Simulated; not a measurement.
# An S vacancy in spinel MgIn2S4, 55 atoms, charge +2, part 2 of 3

unnamed code, PAW. Earlier steps stand in the parts before.

### 3 HSE06 single point

in.yaml

```yaml
crystal:
  lattice:
    - [10.758524, 0.000000, 0.000000]
    - [0.000000, 10.758524, 0.000000]
    - [0.000000, 0.000000, 10.758524]
  atoms:
    - { symbol: Mg, position: [0.866017, 0.371307, 0.379401] }
    - { symbol: Mg, position: [0.371229, 0.865798, 0.379414] }
    - { symbol: Mg, position: [0.371168, 0.371266, 0.884301] }
    - { symbol: Mg, position: [0.126996, 0.127084, 0.124367] }
    - { symbol: Mg, position: [0.884574, 0.884520, 0.866075] }
    - { symbol: Mg, position: [0.707652, 0.707623, 0.041645] }
    - { symbol: Mg, position: [0.626163, 0.126721, 0.623269] }
    - { symbol: Mg, position: [0.126683, 0.626128, 0.623209] }
    - { symbol: In, position: [0.496942, 0.995270, 0.996370] }
    - { symbol: In, position: [0.750057, 0.242631, 0.000127] }
    - { symbol: In, position: [0.753179, 0.994905, 0.252666] }
    - { symbol: In, position: [0.995291, 0.496948, 0.996409] }
    - { symbol: In, position: [0.242662, 0.750086, 0.000076] }
    - { symbol: In, position: [0.001639, 0.001585, 0.497218] }
    - { symbol: In, position: [0.497565, 0.497530, 0.532619] }
    - { symbol: In, position: [0.249587, 0.249563, 0.500569] }
    - { symbol: In, position: [0.218025, 0.498109, 0.252643] }
    - { symbol: In, position: [0.498142, 0.217952, 0.252566] }
    - { symbol: In, position: [0.750029, 0.750001, 0.507273] }
    - { symbol: In, position: [0.252185, 0.001645, 0.748231] }
    - { symbol: In, position: [0.753661, 0.497244, 0.755258] }
    - { symbol: In, position: [0.994923, 0.753114, 0.252576] }
    - { symbol: In, position: [0.001666, 0.252161, 0.748203] }
    - { symbol: In, position: [0.497249, 0.753609, 0.755232] }
    - { symbol: S, position: [0.506880, 0.988451, 0.242073] }
    - { symbol: S, position: [0.736420, 0.238594, 0.242923] }
    - { symbol: S, position: [0.507951, 0.238561, 0.013780] }
    - { symbol: S, position: [0.741309, 0.994669, 0.008133] }
    - { symbol: S, position: [0.988518, 0.506908, 0.242054] }
    - { symbol: S, position: [0.238596, 0.736432, 0.242854] }
    - { symbol: S, position: [0.994746, 0.741320, 0.008061] }
    - { symbol: S, position: [0.238546, 0.507989, 0.013797] }
    - { symbol: S, position: [0.012323, 0.012290, 0.737272] }
    - { symbol: S, position: [0.244888, 0.244853, 0.742013] }
    - { symbol: S, position: [0.008402, 0.244500, 0.504930] }
    - { symbol: S, position: [0.244599, 0.008379, 0.504904] }
    - { symbol: S, position: [0.264166, 0.264106, 0.255563] }
    - { symbol: S, position: [0.494131, 0.263463, 0.486995] }
    - { symbol: S, position: [0.263502, 0.494046, 0.487053] }
    - { symbol: S, position: [0.507837, 0.507807, 0.761938] }
    - { symbol: S, position: [0.741700, 0.741697, 0.756516] }
    - { symbol: S, position: [0.507918, 0.736035, 0.511487] }
    - { symbol: S, position: [0.736058, 0.507870, 0.511497] }
    - { symbol: S, position: [0.756181, 0.756141, 0.259096] }
    - { symbol: S, position: [0.995160, 0.995086, 0.256605] }
    - { symbol: S, position: [0.990694, 0.757863, 0.494874] }
    - { symbol: S, position: [0.757859, 0.990711, 0.494949] }
    - { symbol: S, position: [0.757663, 0.255047, 0.759222] }
    - { symbol: S, position: [0.995484, 0.492828, 0.754719] }
    - { symbol: S, position: [0.990693, 0.254995, 0.992419] }
    - { symbol: S, position: [0.756304, 0.490351, 0.994396] }
    - { symbol: S, position: [0.255051, 0.757663, 0.759159] }
    - { symbol: S, position: [0.492841, 0.995455, 0.754681] }
    - { symbol: S, position: [0.490376, 0.756250, 0.994376] }
    - { symbol: S, position: [0.254980, 0.990770, 0.992451] }
  symmetry: { detect: false }
kpoints:
  mp_grid: { grid: [1, 1, 1], shift: [0.25, 0.25, 0.25] }
hamiltonian:
  xc: hse06
total_charge: 2
scf:
  occupations: { method: fermi_dirac, width: 0.01 }
output:
  forces: true
  eigenvalues: true
  populations: true
  charged_corrections: { epsilon: 13 }
  eigenstates: { kpoints: [[0.25, 0.25, 0.25]], e_range: [-6.0, 6.0], localisation: true }
```

Started as:

```sh
dft run in.yaml --threads 4 --pin off --max-ram 42750MiB --runs-dir r --events-out ev --progress --plain --backend cuda --devices 0, --max-vram 37GiB
```

Standard output:

```text
Pseudopotentials: kind: paw
Functional definition: HSE06
  parameter a = 0.25
  parameter omega = 0.11/bohr
  exchange = pbe_x - a*pbe_x_sr(omega) + a*exact_x_sr(omega)
  correlation = pbe_c
Crystal: 55 atoms, lattice volume = 1245.254 Å³
Basis set: ecut = 420 eV, 24303 PW (Γ), exchange–correlation on 144×144×144 points (8 copies of the dense FFT grid, shifted against one another)
Bands: 291, of which v1, the nominal top of the filled ones, is band 236 counted from 1 (235 counted from 0)
Symmetry: 1 space group operations
k-points: 1
Non-local potential: Mg, projectors of the file, l = 0: 3, l = 1: 2, l = 2: 1
Non-local potential: In, projectors of the file, l = 0: 2, l = 1: 2, l = 2: 2, l = 3: 2
Non-local potential: S, projectors of the file, l = 0: 2, l = 1: 2, l = 2: 2
PAW form: soft (Blöchl's): semilocal exchange-correlation on the pseudo side does not see the compensation charge
PAW frozen core: Mg, regenerated for the run's functional, and the local potential with it (the file was generated under x = pbe(κ = 0.804, μ = 0.2195149727645171), c = pbe(β = 0.06672455060314922))
PAW frozen core: In, regenerated for the run's functional, and the local potential with it (the file was generated under x = pbe(κ = 0.804, μ = 0.2195149727645171), c = pbe(β = 0.06672455060314922))
PAW frozen core: S, regenerated for the run's functional, and the local potential with it (the file was generated under x = pbe(κ = 0.804, μ = 0.2195149727645171), c = pbe(β = 0.06672455060314922))
PAW one-centre angular grid: Mg, 110 points (default); XC on 96 Gauss nodes
PAW one-centre angular grid: In, 590 points (default); XC on 64 Gauss nodes
PAW one-centre angular grid: S, 110 points (default); XC on 64 Gauss nodes
Initial density: superposition of atomic densities (neutral atoms scaled as one to the charged cell's electrons: chi_scale 0, normalization atom), corrected by the library's trained network
Initial wavefunctions: pseudopotential atomic-orbital guess
Functional: x = pbe(κ = 0.804, μ = 0.2195149727645171), c = pbe(β = 0.06672455060314922), warm-up for x = pbe(κ = 0.804, μ = 0.2195149727645171) + 0.25 (exact − pbe) at short range (hse, ω = 0.20786987370883472 Å⁻¹), c = pbe(β = 0.06672455060314922); HSE06 as pw.x's `hse` composes it (authors' and Libxc's form: `xc: wpbeh`)
SCF iter   1: F=—  HF=-132978.001195 eV  |F-HF|=—  |Δ(HF+E_count)|=         —  Δρ=8.57e-3  dr2=1.23e0  ethr=1.77e-3  ⟨swp⟩=19.0  Hψ=1558  notcnv=0
preconditioner: auto → none  [insulator: Δε(μ)=2.158 eV  Ē_g=13.131 eV  σ=0.010 eV  W_gap=1.00  n_scr=250 (ndim 8)  ℏωp=21.3 eV  f_vac=0.047  D(μ)=0.00/eV (n_scr^D=0)]
SCF iter   2: F=—  HF=-132977.651676 eV  |F-HF|=—  |Δ(HF+E_count)|=   3.50e-1  Δρ=2.90e-3  dr2=4.44e-1  ethr=2.60e-4  ⟨swp⟩=16.0  Hψ=991  notcnv=0
SCF iter   3: F=—  HF=-132977.552792 eV  |F-HF|=—  |Δ(HF+E_count)|=   9.89e-2  Δρ=1.26e-3  dr2=5.42e-2  ethr=9.40e-5  ⟨swp⟩=7.0  Hψ=841  notcnv=0  defer=22
SCF iter   4: F=—  HF=-132977.546645 eV  |F-HF|=—  |Δ(HF+E_count)|=   6.15e-3  Δρ=6.69e-4  dr2=1.79e-2  ethr=1.15e-5  ⟨swp⟩=12.0  Hψ=840  notcnv=0  defer=4
iter 5 solved again at ethr=3.23e-7 eV; its pass at ethr=3.79e-6 eV (dr2=1.52e-3 eV) is discarded
SCF iter   5: F=—  HF=-132977.543390 eV  |F-HF|=—  |Δ(HF+E_count)|=   3.26e-3  Δρ=2.90e-4  dr2=1.69e-3  ethr=3.23e-7  ⟨swp⟩=7.0  Hψ=1557  notcnv=0  defer=6
SCF iter   6: F=-132977.543243 eV  HF=-132977.543446 eV  |F-HF|=2.03e-4  |Δ(HF+E_count)|=   5.56e-5  Δρ=1.02e-4  dr2=3.43e-4  ethr=3.23e-7  ⟨swp⟩=7.0  Hψ=751  notcnv=0  defer=4
SCF 1 stopped early in 6 iterations: F = -132977.543243 eV  dr2 = 3.43e-4
Initial density: handed on by an earlier stage of this run
Initial wavefunctions: those handed on with the density
Functional: x = pbe(κ = 0.804, μ = 0.2195149727645171) + 0.25 (exact − pbe) at short range (hse, ω = 0.20786987370883472 Å⁻¹), c = pbe(β = 0.06672455060314922); HSE06 as pw.x's `hse` composes it (authors' and Libxc's form: `xc: wpbeh`)
Exchange kernel: α = 0.2500, screened, ω = 0.2079 Å⁻¹, Wigner–Seitz truncation, v(0) = 939.0230 eV·Å³, q-mesh 1×1×1, nearest image of the exchange supercell L = 10.76 Å, pair-density grid 48×48×48, without the augmentation charges, whose exchange is taken in its separable form (sized by the pseudopotential files, 72×72×72 at the most)
Frozen-core exchange: fock
SCF iter   1: F=—  HF=-133063.223355 eV  |F-HF|=—  |Δ(HF+E_count)|=         —  Δρ=5.45e-3  dr2=2.43e-1  ethr=7.26e-7  ⟨swp⟩=17.0  Hψ=1740  notcnv=0
preconditioner: auto → none  [insulator: Δε(μ)=3.090 eV  Ē_g=14.899 eV  σ=0.010 eV  W_gap=1.00  n_scr=250 (ndim 8)  ℏωp=21.3 eV  f_vac=0.051  D(μ)=0.00/eV (n_scr^D=0)]
SCF iter   2: F=—  HF=-133063.159894 eV  |F-HF|=—  |Δ(HF+E_count)|=   6.35e-2  Δρ=2.08e-3  dr2=6.46e-2  ethr=7.26e-7  ⟨swp⟩=6.0  Hψ=1246  notcnv=0
SCF iter   3: F=—  HF=-133063.162599 eV  |F-HF|=—  |Δ(HF+E_count)|=   2.71e-3  Δρ=8.42e-4  dr2=7.92e-2  ethr=7.26e-7  ⟨swp⟩=7.0  Hψ=1229  notcnv=0
SCF iter   4: F=—  HF=-133063.148981 eV  |F-HF|=—  |Δ(HF+E_count)|=   1.36e-2  Δρ=1.33e-4  dr2=1.96e-2  ethr=7.26e-7  ⟨swp⟩=7.0  Hψ=1063  notcnv=0
SCF iter   5: F=—  HF=-133063.304040 eV  |F-HF|=—  |Δ(HF+E_count)|=   1.55e-1  Δρ=8.03e-4  dr2=6.43e-3  ethr=8.47e-8  ⟨swp⟩=7.0  Hψ=1336  notcnv=0
SCF iter   6: F=—  HF=-133063.302248 eV  |F-HF|=—  |Δ(HF+E_count)|=   1.79e-3  Δρ=1.09e-4  dr2=5.40e-4  ethr=8.47e-8  ⟨swp⟩=4.0  Hψ=848  notcnv=0
SCF iter   7: F=—  HF=-133063.305036 eV  |F-HF|=—  |Δ(HF+E_count)|=   2.79e-3  Δρ=1.42e-4  dr2=2.35e-4  ethr=3.45e-8  ⟨swp⟩=6.0  Hψ=1084  notcnv=0
SCF iter   8: F=-133063.304978 eV  HF=-133063.304980 eV  |F-HF|=2.02e-6  |Δ(HF+E_count)|=   5.61e-5  Δρ=2.94e-5  dr2=1.93e-5  ethr=3.45e-8  ⟨swp⟩=3.0  Hψ=619  notcnv=0
SCF 2 stopped early in 8 iterations: F = -133063.304978 eV  dr2 = 1.93e-5
  Residual-converged pass: ⟨swp⟩=5.0  Hψ=923  notcnv=0  max |occ|·‖R‖ = 3.8e-6 eV (tolerance 6.7e-6 eV)  dr2=1.94e-5  dr2_onsite=4.83e-7  max |Δocc| = 0.0e0
[... from here the SCF cycle lines were not kept, up to the last twenty ...]
hybrid outer 1: dexx = +1.690e-1 eV, tail = 3.59e-4 eV
SCF iter   1: F=—  HF=-133063.299975 eV  |F-HF|=—  |Δ(HF+E_count)|=         —  Δρ=4.68e-5  dr2=2.60e-5  ethr=3.80e-7  ⟨swp⟩=11.0  Hψ=732  notcnv=0
preconditioner: auto → none  [insulator: Δε(μ)=3.111 eV  Ē_g=14.914 eV  σ=0.010 eV  W_gap=1.00  n_scr=250 (ndim 8)  ℏωp=21.3 eV  f_vac=0.054  D(μ)=0.00/eV (n_scr^D=0)]
SCF iter   2: F=—  HF=-133063.299975 eV  |F-HF|=—  |Δ(HF+E_count)|=   5.24e-7  Δρ=1.14e-5  dr2=1.91e-6  ethr=4.67e-9  ⟨swp⟩=4.0  Hψ=791  notcnv=0
SCF iter   3: F=—  HF=-133063.299978 eV  |F-HF|=—  |Δ(HF+E_count)|=   3.16e-6  Δρ=6.97e-6  dr2=6.22e-7  ethr=3.17e-10  ⟨swp⟩=7.0  Hψ=929  notcnv=0  defer=4
SCF iter   4: F=—  HF=-133063.299978 eV  |F-HF|=—  |Δ(HF+E_count)|=   7.82e-8  Δρ=2.53e-6  dr2=6.41e-8  ethr=1.23e-10  ⟨swp⟩=6.0  Hψ=617  notcnv=0  defer=1
SCF iter   5: F=-133063.299978 eV  HF=-133063.299978 eV  |F-HF|=7.61e-8  |Δ(HF+E_count)|=   1.35e-7  Δρ=1.34e-6  dr2=8.72e-8  ethr=1.07e-11  ⟨swp⟩=8.0  Hψ=912  notcnv=0  defer=11
SCF 3 converged in 5 iterations: F = -133063.299978 eV  dr2 = 8.72e-8
  Residual-converged pass: ⟨swp⟩=3.0  Hψ=610  notcnv=0  max |occ|·‖R‖ = 2.1e-6 eV (tolerance 2.3e-6 eV)  dr2=8.74e-8  dr2_onsite=1.23e-9  max |Δocc| = 0.0e0
hybrid outer 2: dexx = +3.381e-6 eV, tail = 2.41e-7 eV, Δε = 3.08e-3 eV (about 1.45e-4 eV left of the loop's levels), ΔF = 4.56e-3 eV/Å (tail 1.28e-3)
SCF iter   1: F=—  HF=-133063.299978 eV  |F-HF|=—  |Δ(HF+E_count)|=         —  Δρ=1.50e-6  dr2=1.27e-7  ethr=2.55e-10  ⟨swp⟩=20.0  Hψ=895  notcnv=5
preconditioner: auto → none  [insulator: Δε(μ)=3.111 eV  Ē_g=14.915 eV  σ=0.010 eV  W_gap=1.00  n_scr=250 (ndim 8)  ℏωp=21.3 eV  f_vac=0.054  D(μ)=0.00/eV (n_scr^D=0)]
SCF iter   2: F=—  HF=-133063.299978 eV  |F-HF|=—  |Δ(HF+E_count)|=   2.23e-8  Δρ=6.89e-7  dr2=2.54e-8  ethr=2.56e-11  ⟨swp⟩=5.0  Hψ=608  notcnv=0
SCF iter   3: F=-133063.299978 eV  HF=-133063.299978 eV  |F-HF|=2.36e-9  |Δ(HF+E_count)|=   4.54e-9  Δρ=2.55e-7  dr2=3.36e-9  ethr=4.85e-12 (applied; sched 4.15e-12)  ⟨swp⟩=3.0  Hψ=529  notcnv=0
SCF 4 converged in 3 iterations: F = -133063.299978 eV  dr2 = 3.36e-9
  Residual-converged pass: ⟨swp⟩=3.0  Hψ=593  notcnv=0  max |occ|·‖R‖ = 2.3e-6 eV (tolerance 2.8e-6 eV)  dr2=3.51e-9  dr2_onsite=7.55e-11  max |Δocc| = 0.0e0
hybrid outer 3: dexx = +4.094e-9 eV, tail = 6.91e-9 eV, Δε = 1.57e-4 eV (about 3.94e-5 eV left of the loop's levels), ΔF = 1.63e-4 eV/Å (tail 2.53e-4)
NSCF: frozen V_eff on 1 k-points
hybrid SCF converged: 3 outer / 16 inner (+6 warm-up), last move |dexx| = 4.09e-9 eV, tail = 6.91e-9 eV
Stability not checked: this state was not tested for a lower state beside it, because the functional holds exact exchange (a hybrid, or Hartree-Fock), whose exchange loop this test does not read (fock_operator; see scf.lower_state_search)
Free energy (F): -133063.299978 eV
Harris-Foulkes:  -133063.299978 eV  (|F-HF|=2.36e-9)
Internal energy: -133063.299978 eV  (E = F + TS)
E sigma→0 (E₀):  -133063.299978 eV
Fermi energy:    6.652384 eV
--- Per-component energies (eV) ---
  E_band       = -4622.895898
  E_kinetic    = 7818.365246
  E_local      = -40440.272906  (includes V_loc(G=0)·N_el)
  E_nonlocal   = 7546.175990
  E_hartree    = 15634.255857
  E_xc         = -5321.459552
  E_vxc        = -3666.994313  (∫ρ·V_xc dr)
  E_exx        = -1281.689497  (= α·E_x^exact, valence–valence)
  E_paw        = -87648.390169  (= ΣΔE_a)
  E_vpaw       = -4585.303941  (= ΣTr[D̂ρ^β])
  E_aug_tail   = 0.000452  (compensation charges beyond the density's cutoff)
  E_ewald      = -29375.292197
  E_core_change = 5.006807  (= ΣΔE_core)
  E_smearing   = -0.000000  (= −TS)
  E_closure    = -0.000008  (closes the sum)
  E_deformation_potential = 25.293455  (in the stress; not in F)
  Σ components = -133063.299978   (vs F -133063.299978, Δ=2.91e-11)
--- Forces (eV/Å), atoms counted from 1 ---
  atom   1  Mg    -0.01094171     0.01109649    -0.01756287
  atom   2  Mg     0.01651411    -0.00038831    -0.01925116
  atom   3  Mg     0.01326113     0.00932399     0.01545297
  atom   4  Mg    -0.01087285    -0.01326913    -0.00651144
  atom   5  Mg     0.00156820     0.00565412     0.00021791
  atom   6  Mg    -0.06739911    -0.06582711     0.07303173
  atom   7  Mg     0.00122862    -0.01070385     0.00787714
  atom   8  Mg    -0.01076128     0.00311483     0.01016750
  atom   9  In    -0.00485636    -0.00838956    -0.00101122
  atom  10  In    -0.00085152     0.00466196     0.00339180
  atom  11  In     0.00822034    -0.00956907     0.00351427
  atom  12  In    -0.00805780    -0.00638040    -0.00519001
  atom  13  In     0.00623687     0.00108113     0.00207683
  atom  14  In     0.00137171     0.00028157     0.00108242
  atom  15  In     0.00567393     0.00259453     0.03028004
  atom  16  In    -0.01347512    -0.01857777     0.01495006
  atom  17  In    -0.03330549     0.00250881    -0.00676338
  atom  18  In     0.00184159    -0.03436177    -0.00198568
  atom  19  In    -0.00134362    -0.00077937    -0.00943777
  atom  20  In    -0.00506064     0.00235637     0.00111278
  atom  21  In     0.00773513    -0.00900384     0.00930471
  atom  22  In    -0.01079058     0.01379011     0.00574619
  atom  23  In     0.00129379    -0.00511690     0.00378878
  atom  24  In    -0.00898156     0.00924473     0.01087922
  atom  25  S     -0.01631042     0.05336947     0.03112154
  atom  26  S     -0.00925188     0.01653776     0.00733177
  atom  27  S     -0.00925751     0.01889898     0.00620024
  atom  28  S      0.01333532     0.00525113    -0.01259621
  atom  29  S      0.05491558    -0.01878748     0.03255402
  atom  30  S      0.01559557    -0.01619880     0.00953274
  atom  31  S      0.00419372     0.01100146    -0.00986109
  atom  32  S      0.01903525    -0.01071431     0.00839134
  atom  33  S     -0.02108829    -0.02071069     0.02530728
  atom  34  S      0.01391509     0.01566862     0.00615407
  atom  35  S     -0.01248879     0.02494206    -0.01486517
  atom  36  S      0.01966914    -0.01282392    -0.01138640
  atom  37  S      0.00081402     0.00622985    -0.01195462
  atom  38  S      0.01938910     0.00490345    -0.00628311
  atom  39  S      0.00158708     0.02454634    -0.00814649
  atom  40  S     -0.02795184    -0.02755850    -0.05369851
  atom  41  S      0.01590512     0.01445862    -0.00994075
  atom  42  S     -0.01019801    -0.01097651    -0.01423118
  atom  43  S     -0.00701288    -0.00876877    -0.01426986
  atom  44  S      0.01139899     0.01179380    -0.06449294
  atom  45  S     -0.00017096     0.00262819     0.00829629
  atom  46  S      0.00625852    -0.02318413     0.00889340
  atom  47  S     -0.01892544     0.00196333     0.00587114
  atom  48  S     -0.01513818    -0.00293487    -0.01170641
  atom  49  S     -0.00276347    -0.00265359    -0.00313390
  atom  50  S      0.00938838    -0.00568185     0.01442180
  atom  51  S      0.01329820     0.06694667    -0.02163625
  atom  52  S     -0.00310024    -0.01694788    -0.01044216
  atom  53  S     -0.00281285    -0.00415988     0.00025296
  atom  54  S      0.06367047     0.01538265    -0.02281008
  atom  55  S     -0.00407140     0.00432903     0.01188846
  max |Σ_I F_I| component: 9.18e-5 eV/Å
--- Charged-cell corrections in eV (Makov–Payne, q = +2.000 e, ε = 13.000) ---
  F (periodic)     = -133063.299978  (uncorrected; the corrections below are reported, never added to it)
  E_corr1          = +0.584239  (monopole, q²α_M/2εL)
  F Makov-Payne    = -133062.715739  (F + E_corr1; no measured alignment; for a localised charge, not one spread in a band: unchecked)
--- Band table (eV) ---
  k-point 0: bands = [... 224 lower levels ..., "4.6058", "4.6450", "4.6943", "4.7392", "4.7503", "4.8478", "4.8620", "4.9825", "5.0102", "5.0373", "5.0639", "5.0968", "8.2076", "8.5255", "8.6098", "8.6527", "9.1259", "9.2002", "9.2446", "9.3180", "9.3592", "9.4008", "9.5301", "9.5729", ... 43 higher levels ...]
--- Löwdin populations: 55 sites ---
  site symbol       q [e]
     0     Mg      8.5277
     1     Mg      8.5276
     2     Mg      8.5280
     3     Mg      8.5292
     4     Mg      8.5344
     5     Mg      8.5120
     6     Mg      8.5305
     7     Mg      8.5305
     8     In     12.4102
     9     In     12.3832
    10     In     12.4082
    11     In     12.4103
    12     In     12.3832
    13     In     12.4055
    14     In     12.3783
    15     In     12.3977
    16     In     12.3747
    17     In     12.3746
    18     In     12.3830
    19     In     12.4007
    20     In     12.4066
    21     In     12.4083
    22     In     12.4007
    23     In     12.4065
    24      S      6.5544
    25      S      6.5452
    26      S      6.5467
    27      S      6.6327
    28      S      6.5544
    29      S      6.5454
    30      S      6.6326
    31      S      6.5469
    32      S      6.5665
    33      S      6.5760
    34      S      6.5750
    35      S      6.5751
    36      S      6.5197
    37      S      6.5181
    38      S      6.5179
    39      S      6.5523
    40      S      6.6366
    41      S      6.5471
    42      S      6.5471
    43      S      6.5639
    44      S      6.5656
    45      S      6.5661
    46      S      6.5661
    47      S      6.5676
    48      S      6.5644
    49      S      6.5658
    50      S      6.5632
    51      S      6.5676
    52      S      6.5643
    53      S      6.5632
    54      S      6.5658
  spilling = 0.004184 (of n_electrons = 472.000000)
```

It took 31 s on 1 × NVIDIA H100 80GB HBM3 with 4 threads of AMD EPYC 7R13, shared host; peak host memory 3.2 GiB.

At the single k point (¼, ¼, ¼) the filled levels end at 5.097 eV and the empty ones begin at 8.208 eV, a spacing of 3.11 eV.

The states next to the gap (eigenstates.tsv), from the top filled level:

```csv
level (eV),spin,filling,atoms sharing it,main element,its share,largest atom
-0.25,both,2.00,20.8,S,0.90,–
-0.23,both,2.00,24.6,S,0.91,–
-0.11,both,2.00,25.1,S,0.91,–
-0.09,both,2.00,22.6,S,0.91,–
-0.06,both,2.00,24.9,S,0.91,–
-0.03,both,2.00,26.3,S,0.91,–
0.00,both,2.00,15.9,S,0.91,S41 (0.13)
3.11,both,0.00,33.1,S,0.51,–
```

On these atoms HSE06 leaves forces up to 0.12 eV/Å (on Mg6), as they were relaxed at another level of theory (and may have been on other k points).

[end of part 2 of 3]
